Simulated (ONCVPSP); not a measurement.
# Ge: generating and testing an ONCV potential

Do these settings give a usable potential? It is generated, then checked for transferability, scattering, ghosts and hardness.

The numbers are computed with ONCVPSP 4.0.1.1 (patched build) (PBE, scalar-relativistic, spin-unpolarised reference atom).

**1. The atom and the settings**

Typed settings, in words:

* element: germanium (Ge, Z = 32)
* type: optimised norm-conserving Vanderbilt (ONCV)
* frozen core: [Ne]
* valence charge: 22
* reference configuration: 3s2 3p6 3d10 4s2 4p2
* partial waves: 3s+4s: rc 1.00 bohr, ncon 4, nbas 7, qcut 9.8 1/bohr, 2 projectors; 3p+4p: rc 0.90 bohr, ncon 4, nbas 7, qcut 18 1/bohr, 2 projectors; 3d: rc 1.10 bohr, ncon 5, nbas 9, qcut 14.6 1/bohr, 1 projector
* local potential: polynomial inside 0.60 bohr (lpopt 5, dvloc0 -1 Ha)
* core correction: Teter function, fcfact 5.25, rcfact 1.7

The nodes and maxima of the atom's own shells, from an earlier all-electron run, set the scale for the radii.

All-electron outer shells of the reference configuration (PBE, scalar-relativistic, ld1.x):

```csv
shell,level (eV),outermost node (bohr),outermost maximum (bohr)
2s,-1371.79,0.06,0.18
2p,-1198.71,–,0.14
3s,-168.49,0.26,0.54
3p,-115.62,0.23,0.54
3d,-29.31,–,0.50
4s,-11.73,0.77,1.75
4p,-3.90,0.82,2.22
```

**2. The generation run**

Input file Ge.dat:

```
# ATOM AND REFERENCE CONFIGURATION
# atsym  z   nc   nv     iexc    psfile
  Ge 32.00    3    5        4      upf
#
#   n    l    f
    1    0    2.00
    2    0    2.00
    2    1    6.00
    3    0    2.00
    3    1    6.00
    3    2   10.00
    4    0    2.00
    4    1    2.00
#
# PSEUDOPOTENTIAL AND OPTIMIZATION
# lmax
    2
#
#   l,   rc,      ep,       ncon, nbas, qcut
    0    1.00    0.00    4    7    9.80
    1    0.90    0.00    4    7   18.00
    2    1.10    0.00    5    9   14.60
#
# LOCAL POTENTIAL
# lloc, lpopt,  rc(5),   dvloc0
    4    5    0.60   -1.00
#
# VANDERBILT-KLEINMAN-BYLANDER PROJECTORs
# l, nproj, debl
    0    2    1.80
    1    2    1.60
    2    1    0.70
#
# MODEL CORE CHARGE
# icmod, fcfact, rcfact
    3    5.25    1.70
#
# LOG DERIVATIVE ANALYSIS
# epsh1, epsh2, depsh
   -8.00    5.00    0.04
#
# OUTPUT GRID
# rlmax, drl
    6.00    0.01
#
# TEST CONFIGURATIONS
# ncnf
    4
# nvcnf
#   n    l    f
    5
    3    0    2.00
    3    1    6.00
    3    2   10.00
    4    0    2.00
    4    1    1.00
#
    5
    3    0    2.00
    3    1    6.00
    3    2   10.00
    4    0    2.00
    4    1    0.00
#
    5
    3    0    2.00
    3    1    6.00
    3    2   10.00
    4    0    1.00
    4    1    0.00
#
    5
    3    0    2.00
    3    1    6.00
    3    2   10.00
    4    0    1.00
    4    1    2.00
#
```

On the command line:

```console
$ oncvpsp.x < Ge.dat > Ge.out
```

The output, Ge.out (without the consistency checks and plot data):

```text
ONCVPSP  (Optimized Norm-Conservinng Vanderbilt PSeudopotential)
scalar-relativistic version 4.0.1.1, modified

#   n    l    f        energy (Ha)
    1    0    2.00    -4.0281571E+02
    2    0    2.00    -5.0412488E+01
    2    1    6.00    -4.4051811E+01
    3    0    2.00    -6.1919266E+00
    3    1    6.00    -4.2489733E+00
    3    2   10.00    -1.0771536E+00
    4    0    2.00    -4.3112376E-01
    4    1    2.00    -1.4315416E-01

Reference configufation results
  iterations    25
  all-electron total energy (Ha)   -2.09883316D+03

Begin loop to  construct optimized pseudo wave functions
and semi-local pseudopoentials for all angular momenta

Calculating optimized projector #   1

 for l=   0

    Fraction of norm inside rc  0.931465
    Optimizing pswf for qcut=   9.80 a_B^-1,  ecut=  48.02 Ha
    Residual kinetic energy error=  3.94D-04 Ha

    Energy error per electron        Cutoff
         Ha          eV             Ha
         0.01000     0.27211       30.18
         0.00100     0.02721       43.07
         0.00010     0.00272      107.04
         0.00001     0.00027      137.66

Calculating optimized projector #   2

 for l=   0

    Fraction of norm inside rc  0.045892
    Optimizing pswf for qcut=   9.80 a_B^-1,  ecut=  48.02 Ha
    Residual kinetic energy error=  2.67D-04 Ha

    Energy error per electron        Cutoff
         Ha          eV             Ha
         0.01000     0.27211       14.45
         0.00100     0.02721       40.44
         0.00010     0.00272       70.30
         0.00001     0.00027      149.38

Calculating optimized projector #   1

 for l=   1

    Fraction of norm inside rc  0.846176
    Optimizing pswf for qcut=  17.99 a_B^-1,  ecut= 161.80 Ha
    Residual kinetic energy error=  9.49D-08 Ha

    Energy error per electron        Cutoff
         Ha          eV             Ha
         0.01000     0.27211       47.51
         0.00100     0.02721       58.79
         0.00010     0.00272       69.25
         0.00001     0.00027      109.38

Calculating optimized projector #   2

 for l=   1

    Fraction of norm inside rc  0.020452
    Optimizing pswf for qcut=  17.99 a_B^-1,  ecut= 161.80 Ha
    Residual kinetic energy error=  2.45D-09 Ha

    Energy error per electron        Cutoff
         Ha          eV             Ha
         0.01000     0.27211       31.83
         0.00100     0.02721       45.57
         0.00010     0.00272       56.96
         0.00001     0.00027       86.34

Calculating optimized projector #   1

 for l=   2

    Fraction of norm inside rc  0.847047
    Optimizing pswf for qcut=  14.61 a_B^-1,  ecut= 106.78 Ha
    Residual kinetic energy error=  4.05D-05 Ha

    Energy error per electron        Cutoff
         Ha          eV             Ha
         0.01000     0.27211       80.22
         0.00100     0.02721       92.26
         0.00010     0.00272      102.29
         0.00001     0.00027      211.86

Construct Vanderbilt / Kleinmman-Bylander projectors

B matrix Hermiticity error, ll=   0
   1   2    1.0239E-03

  Orthonormal projector coefficients  2.9429E+01  4.7264E+00

B matrix Hermiticity error, ll=   1
   1   2    4.9570E-04

  Orthonormal projector coefficients  1.6645E+01  2.7942E+00

Model core correction analysis
  based on d2Exc/dn_idn_j

d2excae - all-electron derivatives

   -4.648929D-02   -4.352233D-02   -3.467127D-02   -2.695148D-03
   -1.221548D-03
   -4.352246D-02   -4.229307D-02   -3.426793D-02   -3.107600D-03
   -1.380043D-03
   -3.467157D-02   -3.426811D-02   -3.327379D-02   -5.844769D-03
   -2.590945D-03
   -2.695004D-03   -3.107385D-03   -5.844301D-03   -3.187473D-02
   -2.444178D-02
   -1.221536D-03   -1.380006D-03   -2.590760D-03   -2.444037D-02
   -2.623767D-02

d2excps - pseudofunction derivatives with no core correction

   -5.573715D-02   -4.462120D-02   -3.671124D-02   -3.802043D-03
   -1.416997D-03
   -4.462271D-02   -4.290426D-02   -3.764881D-02   -3.285485D-03
   -1.461690D-03
   -3.671186D-02   -3.764890D-02   -3.513171D-02   -5.800803D-03
   -2.662060D-03
   -3.802092D-03   -3.285275D-03   -5.800335D-03   -3.197110D-02
   -2.445325D-02
   -1.417061D-03   -1.461656D-03   -2.661878D-03   -2.445185D-02
   -2.624106D-02

rms 2nd derivative error    2.241233E-03

rmatch, rhocmatch    0.3097  116.9418

Teter function model core charge with specified parameters

d2excps - pseudofunction derivatives with core correction

   -3.755384D-02   -3.668942D-02   -3.267952D-02   -2.248688D-03
   -1.040581D-03
   -3.668938D-02   -3.727039D-02   -3.411743D-02   -2.641833D-03
   -1.199317D-03
   -3.267952D-02   -3.411747D-02   -3.261989D-02   -5.483259D-03
   -2.498191D-03
   -2.248518D-03   -2.641601D-03   -5.482786D-03   -3.183841D-02
   -2.442301D-02
   -1.040555D-03   -1.199273D-03   -2.498005D-03   -2.442160D-02
   -2.622906D-02

rms 2nd derivative error    2.885146E-03

Pseudoatom total energy -291.286287

Diagnostic tests using Vanderbilt-Kleinman-Bylander pseudopotentials
  1 or more projectors used as specified by nproj input data

   l    rcore       rmatch      e in        delta e   norm test  slope test

   0   1.0001943   1.0305623  -6.1919266   0.0000086   1.0002993   1.0002859
   0   1.0001943   1.0305623  -0.4311238   0.0000205   1.0000869   1.0000719

   1   0.9034803   0.9309119  -4.2489733  -0.0000107   1.0002662   1.0003068
   1   0.9034803   0.9309119  -0.1431542   0.0000171   1.0001862   1.0001461

   2   1.1006571   1.1340755  -1.0771536  -0.0000111   0.9999918   1.0000187

 Testing for bound ghosts
   n   l    E NL Schr. Eq   E Basis Diag.   E Cutoff

   1   0       -6.191918       -6.191905    189.81
   2   0       -0.431103       -0.207758    189.81

   2   1       -4.248984       -4.248833    273.31
   3   1       -0.143137        0.477815    273.31

   3   2       -1.077165       -1.076058    284.83

 Testing for highly-localized positive-energy ghosts
       l    <radius>/rc     E Basis Diag.   E Cutoff

Test configuration 0

   n   l     f        eae           eps        diff
   1   0  2.0000 -402.81570560
   2   0  2.0000  -50.41248757
   2   1  6.0000  -44.05181077
   3   0  2.0000   -6.19192659   -6.19191802    8.57D-06
   3   1  6.0000   -4.24897334   -4.24898403   -1.07D-05
   3   2 10.0000   -1.07715362   -1.07716473   -1.11D-05
   4   0  2.0000   -0.43112376   -0.43110325    2.05D-05
   4   1  2.0000   -0.14315416   -0.14313711    1.71D-05

    Total energies and differences
      AE_ref= -2.09883316D+03  AE_tst= -2.09883316D+03  dif=  0.00D+00
      PS_ref= -2.91286287D+02  PS_tst= -2.91286287D+02  dif= -1.14D-13
      PSP excitation error=  1.14D-13

Test configuration 1

   n   l     f        eae           eps        diff
   1   0  2.0000 -403.15060002
   2   0  2.0000  -50.74465659
   2   1  6.0000  -44.38432619
   3   0  2.0000   -6.52362329   -6.52360697    1.63D-05
   3   1  6.0000   -4.58069972   -4.58068569    1.40D-05
   3   2 10.0000   -1.40818962   -1.40825162   -6.20D-05
   4   0  2.0000   -0.72980429   -0.72976761    3.67D-05
   4   1  1.0000   -0.41315242   -0.41311978    3.26D-05

    Total energies and differences
      AE_ref= -2.09883316D+03  AE_tst= -2.09855959D+03  dif=  2.74D-01
      PS_ref= -2.91286287D+02  PS_tst= -2.91012706D+02  dif=  2.74D-01
      PSP excitation error= -1.08D-05

Test configuration 2

   n   l     f        eae           eps        diff
   1   0  2.0000 -403.55957955
   2   0  2.0000  -51.14734444
   2   1  6.0000  -44.78776752
   3   0  2.0000   -6.92516083   -6.92528900   -1.28D-04
   3   1  6.0000   -4.98220147   -4.98221636   -1.49D-05
   3   2 10.0000   -1.80786425   -1.80808283   -2.19D-04
   4   0  2.0000   -1.07491036   -1.07485643    5.39D-05

    Total energies and differences
      AE_ref= -2.09883316D+03  AE_tst= -2.09799220D+03  dif=  8.41D-01
      PS_ref= -2.91286287D+02  PS_tst= -2.90445287D+02  dif=  8.41D-01
      PSP excitation error= -4.70D-05

Test configuration 3

   n   l     f        eae           eps        diff
   1   0  2.0000 -404.08879965
   2   0  2.0000  -51.66384468
   2   1  6.0000  -45.30535013
   3   0  2.0000   -7.44173834   -7.44330958   -1.57D-03
   3   1  6.0000   -5.49827965   -5.49894833   -6.69D-04
   3   2 10.0000   -2.31871468   -2.31959521   -8.81D-04
   4   0  1.0000   -1.48670540   -1.48672785   -2.24D-05

    Total energies and differences
      AE_ref= -2.09883316D+03  AE_tst= -2.09671363D+03  dif=  2.12D+00
      PS_ref= -2.91286287D+02  PS_tst= -2.89166599D+02  dif=  2.12D+00
      PSP excitation error= -1.65D-04

Test configuration 4

   n   l     f        eae           eps        diff
   1   0  2.0000 -403.21702464
   2   0  2.0000  -50.80837881
   2   1  6.0000  -44.44803262
   3   0  2.0000   -6.58942677   -6.59022821   -8.01D-04
   3   1  6.0000   -4.64628796   -4.64665186   -3.64D-04
   3   2 10.0000   -1.47187159   -1.47221578   -3.44D-04
   4   0  1.0000   -0.76580823   -0.76581250   -4.27D-06
   4   1  2.0000   -0.44188817   -0.44186027    2.79D-05

    Total energies and differences
      AE_ref= -2.09883316D+03  AE_tst= -2.09823926D+03  dif=  5.94D-01
      PS_ref= -2.91286287D+02  PS_tst= -2.90692340D+02  dif=  5.94D-01
      PSP excitation error= -4.93D-05
```

Wall time 4 s (1 thread of Neoverse-V1, shared host).

Partial waves on a coarse radial grid (AE all-electron, PS pseudo):

```tsv
r (bohr)	3d AE	3d PS	3p AE	3p PS
0.055	0.0428	0.0065	-0.4609	0.0385
0.110	0.2024	0.0481	-0.7142	0.1479
0.165	0.4264	0.1492	-0.5165	0.3143
0.220	0.6515	0.3149	-0.0911	0.5169
0.275	0.8420	0.5301	0.3683	0.7311
0.330	0.9850	0.7642	0.7602	0.9330
0.385	1.0804	0.9813	1.0478	1.1027
0.440	1.1334	1.1502	1.2300	1.2267
0.495	1.1518	1.2526	1.3217	1.2990
0.550	1.1441	1.2857	1.3434	1.3211
0.605	1.1175	1.2603	1.3151	1.2998
0.660	1.0780	1.1948	1.2531	1.2449
0.715	1.0301	1.1098	1.1705	1.1669
0.770	0.9774	1.0224	1.0769	1.0757
0.825	0.9222	0.9426	0.9793	0.9789
0.880	0.8664	0.8733	0.8822	0.8820
0.935	0.8112	0.8127	0.7889	0.7887
0.990	0.7574	0.7576	0.7011	0.7009
1.045	0.7057	0.7057	0.6199	0.6198
1.100	0.6563	0.6563	0.5459	0.5458
1.155	0.6095	0.6095	0.4790	0.4789
1.210	0.5654	0.5654	0.4190	0.4189
1.265	0.5240	0.5240	0.3656	0.3655
1.320	0.4852	0.4852	0.3183	0.3182
1.375	0.4490	0.4490	0.2765	0.2765
1.430	0.4153	0.4153	0.2399	0.2399
```

Densities times 4π (e/bohr³); a dash where the program caps the true core:

```tsv
r (bohr)	pseudo valence	true core	model core
0.055	30.3	–	592.9
0.165	56.21	–	448.7
0.275	103.3	227.6	252.8
0.385	133.6	26.31	102.1
0.495	119.6	2.784	27.38
0.605	80.27	0.2853	4.072
0.715	45.31	0.02912	0.1798
0.825	24.23	0.002989	0.006402
0.935	13.27	0.0003066	0.007654
1.045	7.62	3.208e-05	2.511e-05
1.155	4.609	3.426e-06	0.000583
1.265	2.968	3.869e-07	8.02e-05
1.375	2.043	0	4.053e-05
```

**3. The configuration tests of the same run**

Energies count from the reference configuration 3s2 3p6 3d10 4s2 4p2; the error is all-electron less pseudo.

| valence configuration | charge | ΔE all-electron (eV) | error AE − PS (meV) |
| --- | --- | --- | --- |
| 3s2 3p6 3d10 4s2 4p1 | +1 | 7.444 | -0.3 |
| 3s2 3p6 3d10 4s2 4p0 | +2 | 22.883 | -1.3 |
| 3s2 3p6 3d10 4s1 4p0 | +3 | 57.675 | -4.5 |
| 3s2 3p6 3d10 4s1 4p2 | +1 | 16.161 | -1.3 |

**4. Scattering by logarithmic derivatives**

Taken from the files of the generation run. The phase is arctan(r·R′/R) of the radial function R, unwrapped, with energies in Ha. A pole is an energy at which the radial function vanishes at the test radius. The pseudo phase is shifted by a multiple of π to meet the all-electron one at the reference energy. Levels narrower than the energy grid can be missing from the poles. The last column is the largest difference on the grid between −0.5 and +0.5 Ha.

```tsv
channel	radius (bohr)	reference (Ha)	poles AE	poles PS	window around the reference with phases within 0.05 rad (Ha)	largest difference near zero (rad)
s	1.01	-0.43	-4.93	-4.93	the whole range	0.000
p	0.91	-0.14	-1.83	-1.83	the whole range	0.000
d	1.11	-1.08	-0.07	-0.05	below 2.4	0.007
```

Phases (rad) along the scan:

```tsv
E (Ha)	d AE	d PS	p AE	p PS
-7.96	1.269	1.270	0.741	0.741
-7.24	1.247	1.248	0.477	0.477
-6.52	1.219	1.221	0.033	0.033
-5.80	1.184	1.186	-0.526	-0.526
-5.08	1.136	1.138	-0.953	-0.953
-4.36	1.065	1.069	-1.207	-1.207
-3.64	0.948	0.954	-1.361	-1.361
-2.92	0.716	0.725	-1.464	-1.464
-2.20	0.131	0.143	-1.539	-1.539
-1.48	-0.849	-0.847	-1.598	-1.598
-0.76	-1.355	-1.354	-1.648	-1.648
-0.04	-1.578	-1.574	-1.693	-1.693
0.68	-1.718	-1.707	-1.736	-1.736
1.40	-1.836	-1.815	-1.780	-1.780
2.12	-1.966	-1.926	-1.827	-1.827
2.84	-2.140	-2.062	-1.879	-1.879
3.56	-2.418	-2.255	-1.941	-1.941
4.28	-2.885	-2.560	-2.018	-2.018
5.00	-3.479	-3.024	-2.117	-2.117
```

**5. Convergence and ghost test**

From the same output: the cutoffs (Ha) at which the residual kinetic energy of the hardest occupied pseudo-wave falls to 1 and 0.1 mHa per electron are 92 Ha and 107 Ha.

The program's own ghost test: no bound ghost flagged; no localised positive-energy state flagged.

Cutoff (Ha) at which the first wave of each channel reaches a given error (Ha per electron):

```tsv
error	s	p	d
1.0e-02	30.2	47.5	80.2
3.2e-03	37.4	53.3	86.5
1.0e-03	43.1	58.8	92.3
3.2e-04	50.1	63.8	97.4
1.0e-04	107.0	69.3	102.3
3.2e-05	123.5	93.5	111.7
1.0e-05	137.7	109.4	211.9
```

**6. What came out**

```
                                                quantity                               value
  cutoffs for 1 and 0.1 mHa per electron, occupied waves                    92 Ha and 107 Ha
                                            bound ghosts                          none found
                                          GHOST(+) flags                  none at low energy
                            largest test error (AE − PS)  -4.5 meV, for 3s2 3p6 3d10 4s1 4p0
largest phase difference near zero energy, channels read                           0.007 rad
 rms error of d²Exc/dn², without and with the model core                   2.24 and 2.89 mHa
```

What this shows: By total energies transferability is very good: the largest error is 4.5 meV on 57.7 eV, for 3s2 3p6 3d10 4s1 4p0. By its cutoff, 92 Ha for the looser tolerance, it is very hard. At the looser tolerance the 3d wave is the slowest; 3p needs 59 Ha. No bound ghost shows below the valence levels. Near zero energy the phases of the channels with partial waves agree within 0.007 rad. These are tests on the free atom; a crystal test is still owed.
